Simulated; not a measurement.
**Zr3Al2N5: from a guess to a relaxed structure**

Where does this trial cell of Zr3Al2N5 go when cell and atoms are let free?

Computed with an electronic-structure code (DFT PBE, scalar-relativistic, plane waves, PAW, unless a step's input says otherwise).

**1. Starting point**

It takes space group I4/mmm (No. 139, tetragonal). The conventional cell has a = 3.354 Å, b = 3.354 Å, c = 23.717 Å, α = 90.00°, β = 90.00°, γ = 90.00°. Zr (site symmetry 4/mmm) is surrounded by 6 N at 2.37 Å. Zr (site symmetry 4mm) has 6 N at 2.37 Å as nearest neighbours. Al (site symmetry 4mm) is surrounded by 6 N at 2.37 Å. Around N (site symmetry 4mm) lie 5 Zr at 2.37 Å and 1 Al at 2.37 Å. N (site symmetry 4mm) is surrounded by 1 Zr at 2.37 Å and 5 Al at 2.37 Å. Around N (site symmetry 4/mmm) lie 6 Zr at 2.37 Å.

Structure file:

```
CELL_PARAMETERS angstrom
-1.67703 1.67703 11.85838
1.67703 -1.67703 11.85838
1.67703 1.67703 -11.85838
ATOMIC_POSITIONS crystal
Zr 0.00000 0.00000 0.00000
Zr 0.60000 0.60000 0.00000
Zr 0.40000 0.40000 0.00000
Al 0.20000 0.20000 0.00000
Al 0.80000 0.80000 0.00000
N 0.10000 0.10000 0.00000
N 0.70000 0.70000 0.00000
N 0.30000 0.30000 0.00000
N 0.90000 0.90000 0.00000
N 0.50000 0.50000 0.00000
```

The start is an ordering of an alloy on its end members' structure types: elements ordered on the sites of the AlN type, Zr/Al on Al (I4/mmm, No. 139).

**2. Probe: one point on a coarse mesh**

Contents of input.yaml:

```yaml
crystal:
  lattice:
    - [-1.67702818, 1.67702818, 11.85837995]
    - [1.67702818, -1.67702818, 11.85837995]
    - [1.67702818, 1.67702818, -11.85837995]
  atoms:
    - { symbol: Zr, position: [0.0, 0.0, 0.0] }
    - { symbol: Zr, position: [0.6, 0.6, 0.0] }
    - { symbol: Zr, position: [0.4, 0.4, 0.0] }
    - { symbol: Al, position: [0.2, 0.2, 0.0] }
    - { symbol: Al, position: [0.8, 0.8, 0.0] }
    - { symbol: "N", position: [0.1, 0.1, 0.0] }
    - { symbol: "N", position: [0.7, 0.7, 0.0] }
    - { symbol: "N", position: [0.3, 0.3, 0.0] }
    - { symbol: "N", position: [0.9, 0.9, 0.0] }
    - { symbol: "N", position: [0.5, 0.5, 0.0] }
basis:
  ecutwfc: 420
kpoints:
  mp_grid: { grid: [8, 8, 8] }
hamiltonian:
  xc: pbe
scf:
  occupations: { method: gaussian, width: 0.1 }
  lower_state_search: "off"
output:
  forces: true
  stress: true
  eigenvalues: true
```

Command:

```sh
$ dft run input.yaml --threads 4 --pin off --max-ram 8192MiB --backend cpu --events-out ev --progress --plain --runs-dir out
```

The log of the run, cut to the lines that bear on the results:

```text
[...]
SCF converged after 10 iterations
Free energy (F): -15556.904317 eV
[...]
E sigma→0 (E₀):  -15556.891306 eV
Entropy (-TS):   -0.026023 eV (-2.602 meV/atom)
Fermi energy:    12.610482 eV
[...]
--- Forces (eV/Å), atoms counted from 1 ---
  atom   1  Zr    -0.00000000     0.00000000     0.00000000
  atom   2  Zr     0.00000000     0.00000000    -0.78539292
  atom   3  Zr     0.00000000     0.00000000     0.78539292
  atom   4  Al     0.00000000    -0.00000000     0.53323210
  atom   5  Al     0.00000000    -0.00000000    -0.53323210
  atom   6  N      0.00000000     0.00000000     1.20298602
  atom   7  N     -0.00000000    -0.00000000     0.70290376
  atom   8  N     -0.00000000     0.00000000    -0.70290376
[...]
--- Stress (GPa, compression-positive) ---
      -28.121976       0.000000       0.000000
        0.000000     -28.121976       0.000000
        0.000000       0.000000     -27.608300
  P = ⅓ Tr σ = -27.9508 GPa (-279.508 kbar)
--- Band table (eV; the first three rows and the last of 59) ---
[...]
```

Wall time 6.2 s (4 threads of Arm Neoverse V2, shared host); peak memory 0.61 GiB.

From the probe: pressure -28.0 GPa, largest force 1.20 eV/Å, gap on this mesh none (metal). A cheap, loose relaxation comes first.

[end of part 1 of 3]
